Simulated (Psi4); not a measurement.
# AgF (SMILES [F][Ag]): PBE/def2-TZVP (core potential)

Aim: the vertical singlet–triplet gap of AgF at PBE/def2-TZVP (core potential), from 2 runs. 

The calculation is run with Psi4 1.11.

### Step 1. Starting point

AgF has 2 atoms, charge 0, and is taken as a singlet. SMILES: `[F][Ag]`. The shape is that of a PBE0-D4/def2-TZVP optimisation.

Bond lengths: F1–Ag2 1.986 Å.

### Step 2. Energy and gradient at PBE/def2-TZVP (core potential)

input.dat reads:

```
memory 1600 mb

molecule geom {
  0 1
  F
  Ag 1 1.986333
  symmetry c1
}

set puream true
set e_convergence 1e-09
set d_convergence 1e-08
set scf_type pk
set dft_radial_points 99
set dft_spherical_points 590

gradient("pbe/def2-TZVP")
print_variables()
```

Launch:

```sh
$ psi4 -i input.dat -o output.dat -n 1
```

output.dat:

```text
[...]
    !!!  WARNING: ECP capability is in beta. Please check occupations closely.  !!!
[...]
  Running in c1 symmetry.
[...]
  Nuclear repulsion =   45.555958152318873
[...]
  Multiplicity = 1
[...]
  Nalpha       = 14
  Nbeta        = 14
[...]
    Number of basis functions: 71
[...]
   @RKS iter   1:  -246.60972895068315   -3.12901e-01   9.60633e-03 DIIS/ADIIS
[...]
   @RKS iter  12:  -246.78251166191475   -9.52127e-12   8.58760e-10 DIIS
[...]
    Orbital Energies [Eh]
    ---------------------
    Doubly Occupied:
       1A    -24.152699     2A     -3.597071     3A     -2.230320
       4A     -2.226244     5A     -2.226244     6A     -0.947077
       7A     -0.351921     8A     -0.318658     9A     -0.318658
      10A     -0.300735    11A     -0.300735    12A     -0.245153
      13A     -0.239703    14A     -0.239703
[...]
  @RKS Final Energy:  -246.78251166191475
   => Energetics <=
    Nuclear Repulsion Energy =             45.5559581523188726
    One-Electron Energy =                -492.0157395325106222
    Two-Electron Energy =                 224.1889235777210843
    DFT Exchange-Correlation Energy =     -24.5116538594440669
    Empirical Dispersion Energy =           0.0000000000000000
    VV10 Nonlocal Energy =                  0.0000000000000000
    Total Energy =                       -246.7825116619147536
[...]
 Multipole Moments:
 ------------------------------------------------------------------------------------
     Multipole            Electronic (a.u.)      Nuclear  (a.u.)        Total (a.u.)
 ------------------------------------------------------------------------------------
 L = 1.  Multiply by 2.5417464519 to convert [e a0] to [Debye]
 Dipole X            :          0.0000000            0.0000000            0.0000000
 Dipole Y            :          0.0000000            0.0000000            0.0000000
 Dipole Z            :         19.9338656          -17.9231728            2.0106927
 Magnitude           :                                                    2.0106927
[...]
  -Total Gradient:
     Atom            X                  Y                   Z
    ------   -----------------  -----------------  -----------------
       1       -0.000000000213    -0.000000000031     0.001791330067
       2        0.000000000212     0.000000000031    -0.001782040600
[...]
```

It took 8.4 s on 1 thread of AMD EPYC 7R43 (Zen 3), shared host; peak memory 0.44 GiB.

### Step 3. The triplet: the energy at UPBE/def2-TZVP (core potential)

input.in reads:

```
memory 1600 MB

molecule system {
  0 3
  F
  Ag 1 r2

  r2 = 1.986333
  symmetry c1
}

set reference uks
set puream true
set e_convergence 1e-09
set d_convergence 1e-08
set scf_type pk
set dft_radial_points 99
set dft_spherical_points 590
set maxiter 100

e, wfn = energy("pbe/def2-TZVP", return_wfn=True)
oeprop(wfn, "DIPOLE", "MULLIKEN_CHARGES", "WIBERG_LOWDIN_INDICES")
```

Launch:

```sh
$ psi4 -n 1 input.in input.out
```

input.out:

```text
[...]
    !!!  WARNING: ECP capability is in beta. Please check occupations closely.  !!!
[...]
  Running in c1 symmetry.
[...]
  Nuclear repulsion =   45.555958152318873
[...]
  Multiplicity = 3
[...]
  Nalpha       = 15
  Nbeta        = 13
[...]
    Number of basis functions: 71
[...]
   @UKS iter   1:  -246.43758787993261   -1.40760e-01   1.13701e-02 ADIIS/DIIS
[...]
   @UKS iter  14:  -246.69094087087194   -5.40012e-13   7.08544e-09 DIIS
[...]
   @S^2 Observed:                2.002042497E+00
[...]
    Orbital Energies [Eh]
    ---------------------
    Alpha Occupied:
       1A    -24.242455     2A     -3.675994     3A     -2.323147
       4A     -2.294664     5A     -2.294664     6A     -1.039668
       7A     -0.448193     8A     -0.385610     9A     -0.385610
      10A     -0.361902    11A     -0.361902    12A     -0.334826
      13A     -0.314345    14A     -0.314345    15A     -0.186817
    Alpha Virtual:
      16A     -0.045284    17A     -0.045284    18A     -0.000775
      19A      0.058305    20A      0.143762    21A      0.143762
      22A      0.189802    23A      0.333812    24A      0.333812
      25A      0.359844    26A      0.359844    27A      0.386929
[...]
  @UKS Final Energy:  -246.69094087087194
   => Energetics <=
    Nuclear Repulsion Energy =             45.5559581523188726
    One-Electron Energy =                -490.1512531781277744
    Two-Electron Energy =                 222.2983310275880626
    DFT Exchange-Correlation Energy =     -24.3939768726510771
    Empirical Dispersion Energy =           0.0000000000000000
    VV10 Nonlocal Energy =                  0.0000000000000000
    Total Energy =                       -246.6909408708719411
[...]
 Multipole Moments:
 ------------------------------------------------------------------------------------
     Multipole            Electronic (a.u.)      Nuclear  (a.u.)        Total (a.u.)
 ------------------------------------------------------------------------------------
 L = 1.  Multiply by 2.5417464519 to convert [e a0] to [Debye]
 Dipole X            :          0.0000001            0.0000000            0.0000001
 Dipole Y            :         -0.0000000            0.0000000           -0.0000000
 Dipole Z            :         18.4946017          -17.9231728            0.5714289
 Magnitude           :                                                    0.5714289
[...]
  Mulliken Charges: (a.u.)
   Center  Symbol    Alpha    Beta     Spin     Total
       1     F     4.89910  4.45219  0.44691 -0.35129
       2    AG    10.10090  8.54781  1.55309  0.35129
   Total alpha = 15.00000, Total beta = 13.00000, Total charge =  0.00000
  Wiberg Bond Indices using Orthogonal Lowdin Orbitals:
  Total Bond Index:
  Irrep: 1 Size: 2 x 2
                 1                   2
[...]
```

Run time: 9 s. Hardware: 1 thread of AMD EPYC 7R43 (Zen 3), shared host; peak memory 0.44 GiB.

### Step 4. Summary of results

Level: PBE/def2-TZVP (core potential).

```
                                        quantity          value
                           singlet: total energy  -246.78251 Eh
                          singlet: dipole moment         5.11 D
                            singlet: HOMO energy       -6.52 eV
                            singlet: LUMO energy       -4.19 eV
                          singlet: HOMO–LUMO gap        2.33 eV
               singlet: largest force on an atom     0.092 eV/Å
                           triplet: total energy  -246.69094 Eh
                          triplet: dipole moment         1.45 D
     triplet: HOMO energy (highest over α and β)       -5.08 eV
                                   triplet: ⟨S²⟩          2.002
vertical energy of the triplet above the singlet       2.492 eV
```

**Reading.** At this shape the triplet lies 2.49 eV (57 kcal/mol) above the singlet.
